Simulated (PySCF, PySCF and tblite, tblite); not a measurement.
# C₅H₈OS: a path driven as ring inversion, and NMR exchange, part 2 of 3

PySCF and tblite. Atoms count from 0. The steps go on from the part before.

### Step 11. Saddle search, leg 3

What the job is given:

```
{"job": {"xc": "GFN2-xTB", "basis": "xTB", "kind": "saddle"}, "charge": 0, "multiplicity": 1}
O     -2.439551    -0.828226    -0.529722
C     -1.401991    -0.367045    -0.122934
C     -0.202534    -1.250832     0.123218
C      1.223358    -0.690128    -0.036060
C      1.309196     0.822957    -0.156580
S      0.197372     1.624545     1.034920
C     -1.308962     1.113313     0.173500
H     -0.332698    -2.150097    -0.479973
H     -0.339357    -1.553865     1.168410
H      1.680120    -1.124960    -0.929002
H      1.817968    -1.005424     0.822728
H      1.020161     1.167723    -1.150327
H      2.316957     1.173172     0.058829
H     -1.380464     1.664833    -0.768646
H     -2.159576     1.404035     0.791638
```

The log of the run:

```text
step      E/eV     max force
  0    -600.86979   0.2921
  1    -600.86919   0.0933
  2    -600.86401   0.1935
  3    -600.86754   0.0517
  4    -600.86545   0.0570
  5    -600.86432   0.0642
  6    -600.86325   0.0399
  7    -600.86270   0.0956
  8    -600.86302   0.0327
  9    -600.86310   0.0309
 10    -600.86402   0.0586
 11    -600.86587   0.0426
 12    -600.87008   0.0934
 13    -600.86754   0.0187
 14    -600.87021   0.0391
 15    -600.87295   0.0440
 16    -600.87584   0.0242
 17    -600.87982   0.0629
 18    -600.87744   0.0144
 19    -600.87978   0.0241
 20    -600.88221   0.0230
 21    -600.88529   0.0304
 22    -600.88863   0.0507
 23    -600.89127   0.1214
 24    -600.88911   0.0319
 25    -600.89022   0.0218
 26    -600.89285   0.0162
 27    -600.89621   0.0338
 28    -600.89916   0.0733
 29    -600.89680   0.0313
 30    -600.89842   0.0126
 31    -600.90056   0.0155
 32    -600.90232   0.0354
 33    -600.90366   0.0734
 34    -600.90263   0.0280
 35    -600.90343   0.0168
 36    -600.90430   0.0102
 37    -600.90501   0.0482
 38    -600.90467   0.0075
 39    -600.90504   0.0157
 40    -600.90524   0.0219
 41    -600.90528   0.0033
lowest wavenumbers (cm-1): -93.9 61.9 275.4 333.1 372.0 436.0
```

Point group C1; 1 imaginary mode, 94i cm⁻¹, carried by C6, O0, H13, H14. It was not shown to link both ends.

### Step 12. Nudged elastic band, leg 4

What the job is given:

```
{"job": {"xc": "GFN2-xTB", "basis": "xTB", "kind": "neb"}, "charge": 0, "multiplicity": 1}
O     -2.298352    -0.487079    -1.060195
C     -1.376034    -0.255249    -0.322542
C     -0.227031    -1.218815    -0.122264
C      1.060531    -0.543419     0.344963
C      1.344903     0.683507    -0.502417
S      0.131986     2.013868    -0.168459
C     -1.270284     1.020416     0.468217
H     -0.065690    -1.748107    -1.064422
H     -0.553152    -1.962119     0.610837
H      1.892125    -1.245777     0.252451
H      0.991490    -0.253319     1.395426
H      1.296909     0.442861    -1.565657
H      2.319745     1.112841    -0.275757
H     -2.158353     1.636193     0.338139
H     -1.098771     0.821772     1.526720
```

The log of the run:

```text
image   E - E0 / eV
  0       0.0000
  1       0.0413
  2       0.0039
  3       0.0547
  4       0.0369
  5       0.0791
  6      -0.0653
```

The highest point is number 5, 1.8 kcal/mol above the first.

### Step 13. Saddle search, leg 4

What the job is given:

```
{"job": {"xc": "GFN2-xTB", "basis": "xTB", "kind": "saddle"}, "charge": 0, "multiplicity": 1}
O     -2.507528    -0.860703     0.076738
C     -1.405627    -0.368628     0.080451
C     -0.183157    -1.219024    -0.169992
C      1.153345    -0.641906     0.278308
C      1.393579     0.713414    -0.359325
S      0.321899     1.944359     0.439483
C     -1.298069     1.128904     0.268481
H     -0.159371    -1.394793    -1.251683
H     -0.363729    -2.189085     0.299077
H      1.951194    -1.333269    -0.003083
H      1.171270    -0.532668     1.364839
H      1.190346     0.701228    -1.431060
H      2.408501     1.069199    -0.190090
H     -1.818803     1.593526    -0.573682
H     -1.853849     1.389445     1.171539
```

The log of the run:

```text
step      E/eV     max force
  0    -600.91989   0.0377
  1    -600.91228   0.1548
  2    -600.91708   0.0384
  3    -600.91477   0.0505
  4    -600.91182   0.0458
  5    -600.90863   0.0988
  6    -600.91039   0.0234
  7    -600.90856   0.0300
  8    -600.90704   0.0278
  9    -600.90567   0.0487
 10    -600.90519   0.0482
 11    -600.90528   0.0000
lowest wavenumbers (cm-1): -94.2 61.4 275.3 333.0 372.0 436.0
```

Point group C1; 1 imaginary mode, 94i cm⁻¹, carried by C6, O0, H13, H14. Steps downhill from it reached both ends.

### Step 14. Shieldings, start: PBE0/pcSseg-1 in methanol

What the job is given:

```
{"job": {"kind": "nmr", "xc": "PBE0", "basis": "pcSseg-1", "solvent": "methanol", "pop": false}, "charge": 0, "multiplicity": 1}
O     -2.182874    -0.932160    -0.995952
C     -1.362543    -0.429905    -0.273436
C     -0.185536    -1.188333     0.300462
C      1.131313    -0.658563    -0.281789
C      1.330985     0.812833     0.036811
S      0.031068     1.828554    -0.733028
C     -1.389417     1.032425     0.094747
H     -0.297036    -2.246319     0.059645
H     -0.178319    -1.069461     1.386712
H      1.125659    -0.795233    -1.365224
H      1.964701    -1.234954     0.128426
H      2.269900     1.180368    -0.374513
H      1.314065     0.998178     1.112455
H     -2.286107     1.517561    -0.286025
H     -1.290273     1.192999     1.168800
```

The log of the run:

```text
coarse grid: 13104 points
cycle   1  E = -668.1074679302  dE =  9.826e-01  |g| = 7.444e-01  |ddm| = 3.530e+00
cycle   2  E = -667.8513508875  dE =  2.561e-01  |g| = 1.391e+00  |ddm| = 1.791e+00
cycle   3  E = -668.2120072734  dE = -3.607e-01  |g| = 1.220e-01  |ddm| = 1.312e+00
cycle   4  E = -668.2151167473  dE = -3.109e-03  |g| = 5.010e-02  |ddm| = 1.346e-01
cycle   5  E = -668.2157054008  dE = -5.887e-04  |g| = 9.328e-03  |ddm| = 4.704e-02
cycle   6  E = -668.2157245132  dE = -1.911e-05  |g| = 2.950e-03  |ddm| = 1.243e-02
cycle   7  E = -668.2157261483  dE = -1.635e-06  |g| = 8.422e-04  |ddm| = 2.934e-03
final grid: 121976 points
cycle   8  E = -668.2720554731  dE = -3.126e-05  |g| = 1.257e-02  |ddm| = 3.207e-02
cycle   9  E = -668.2719900190  dE =  6.545e-05  |g| = 2.232e-02  |ddm| = 2.475e-02
cycle  10  E = -668.2720875236  dE = -9.750e-05  |g| = 2.116e-03  |ddm| = 1.628e-02
cycle  11  E = -668.2720884234  dE = -8.998e-07  |g| = 2.568e-04  |ddm| = 1.802e-03
cycle  12  E = -668.2720884384  dE = -1.506e-08  |g| = 8.240e-05  |ddm| = 3.691e-04
cycle  13  E = -668.2720884399  dE = -1.459e-09  |g| = 2.829e-05  |ddm| = 8.634e-05
cycle  14  E = -668.2720884401  dE = -1.969e-10  |g| = 3.481e-06  |ddm| = 2.712e-05
converged SCF energy = -668.2720884401

GIAO shielding tensors (ppm)
atom      isotropic    diamagn.    paramagn.     s11        s22        s33       span
  0 O     -275.214     398.973    -674.187   -794.475   -343.546    312.379   1106.854
  1 C      -28.784     248.361    -277.146   -112.842    -84.885    111.374    224.216
  2 C      139.791     250.690    -110.898    125.818    129.645    163.910     38.092
  3 C      144.243     246.985    -102.742    124.299    141.148    167.282     42.983
  4 C      150.065     249.512     -99.447    143.706    147.640    158.850     15.145
  5 S      469.612    1055.324    -585.711    305.595    417.390    685.852    380.257
  6 C      142.906     252.724    -109.817    131.274    135.229    162.217     30.943
  7 H       29.392      30.128      -0.736     25.798     27.567     34.813      9.015
  8 H       29.030      30.265      -1.235     26.260     27.842     32.989      6.729
  9 H       29.337      29.958      -0.621     25.831     28.225     33.956      8.125
 10 H       29.029      29.094      -0.064     23.564     27.015     36.509     12.945
 11 H       29.013      28.868       0.145     24.018     26.784     36.236     12.218
 12 H       28.547      29.764      -1.217     23.470     27.716     34.454     10.984
 13 H       28.937      29.603      -0.666     24.623     26.627     35.560     10.937
 14 H       27.800      29.488      -1.688     25.269     25.412     32.720      7.450
```

It took 19 s on 1 thread of Arm Neoverse V1, shared host; peak memory 0.86 GiB.

This run: HOMO -6.56 eV, LUMO -0.79 eV; dipole 4.77 D.

### Step 15. Shieldings, saddle of leg 1: PBE0/pcSseg-1 in methanol

What the job is given:

```
{"job": {"kind": "nmr", "xc": "PBE0", "basis": "pcSseg-1", "solvent": "methanol", "pop": false}, "charge": 0, "multiplicity": 1}
O     -2.409960    -0.962009     0.477844
C     -1.365763    -0.434675     0.180397
C     -0.081990    -1.229996     0.176887
C      1.146147    -0.554306    -0.416840
C      1.375605     0.796797     0.233745
S      0.151165     1.984765    -0.392398
C     -1.391334     1.035805    -0.169302
H     -0.290421    -2.173736    -0.333490
H      0.110637    -1.484135     1.225288
H      1.023829    -0.417805    -1.493417
H      2.016099    -1.195833    -0.256606
H      2.341692     1.220382    -0.035602
H      1.295760     0.741497     1.320244
H     -1.936890     1.129743    -1.112061
H     -1.984576     1.543508     0.595311
```

The log of the run:

```text
coarse grid: 13104 points
cycle   1  E = -668.0951283506  dE =  9.902e-01  |g| = 7.638e-01  |ddm| = 3.555e+00
cycle   2  E = -667.8019911423  dE =  2.931e-01  |g| = 1.464e+00  |ddm| = 1.841e+00
cycle   3  E = -668.2058915319  dE = -4.039e-01  |g| = 1.268e-01  |ddm| = 1.372e+00
cycle   4  E = -668.2092549833  dE = -3.363e-03  |g| = 5.154e-02  |ddm| = 1.452e-01
cycle   5  E = -668.2098784681  dE = -6.235e-04  |g| = 9.449e-03  |ddm| = 4.998e-02
cycle   6  E = -668.2098983312  dE = -1.986e-05  |g| = 2.960e-03  |ddm| = 1.266e-02
cycle   7  E = -668.2098999305  dE = -1.599e-06  |g| = 8.330e-04  |ddm| = 2.900e-03
final grid: 121976 points
cycle   8  E = -668.2655222281  dE = -1.986e-05  |g| = 1.278e-02  |ddm| = 2.854e-02
cycle   9  E = -668.2654535526  dE =  6.868e-05  |g| = 2.283e-02  |ddm| = 2.552e-02
cycle  10  E = -668.2655550971  dE = -1.015e-04  |g| = 2.183e-03  |ddm| = 1.699e-02
cycle  11  E = -668.2655560657  dE = -9.686e-07  |g| = 1.974e-04  |ddm| = 1.757e-03
cycle  12  E = -668.2655560744  dE = -8.655e-09  |g| = 7.650e-05  |ddm| = 2.954e-04
cycle  13  E = -668.2655560757  dE = -1.315e-09  |g| = 2.284e-05  |ddm| = 8.097e-05
cycle  14  E = -668.2655560758  dE = -1.280e-10  |g| = 3.935e-06  |ddm| = 2.383e-05
converged SCF energy = -668.2655560758

GIAO shielding tensors (ppm)
atom      isotropic    diamagn.    paramagn.     s11        s22        s33       span
  0 O     -288.999     399.577    -688.576   -823.691   -386.806    343.501   1167.192
  1 C      -28.084     247.731    -275.815   -110.894    -79.365    106.007    216.901
  2 C      142.929     249.542    -106.613    130.742    138.231    159.816     29.074
  3 C      156.530     247.887     -91.357    137.737    156.646    175.207     37.470
  4 C      155.924     249.576     -93.652    148.827    157.475    161.470     12.643
  5 S      546.332    1055.146    -508.814    420.767    498.651    719.578    298.812
  6 C      150.247     251.252    -101.005    135.103    144.395    171.244     36.141
  7 H       28.936      29.235      -0.299     24.413     28.104     34.290      9.877
  8 H       29.201      29.566      -0.366     25.209     28.293     34.099      8.890
  9 H       29.632      30.191      -0.559     26.307     28.225     34.364      8.058
 10 H       29.277      29.190       0.086     23.898     27.170     36.762     12.864
 11 H       29.046      29.209      -0.163     24.113     26.689     36.335     12.221
 12 H       28.857      29.962      -1.104     23.539     27.473     35.559     12.020
 13 H       28.084      28.380      -0.296     22.470     27.486     34.297     11.828
 14 H       27.916      28.737      -0.821     21.429     27.828     34.492     13.063
```

Wall time 19 s (1 thread of Arm Neoverse V1, shared host); peak memory 0.87 GiB.

In short: HOMO -6.50 eV, LUMO -0.76 eV; dipole 3.25 D.

(Continued in part 3 of 3.)
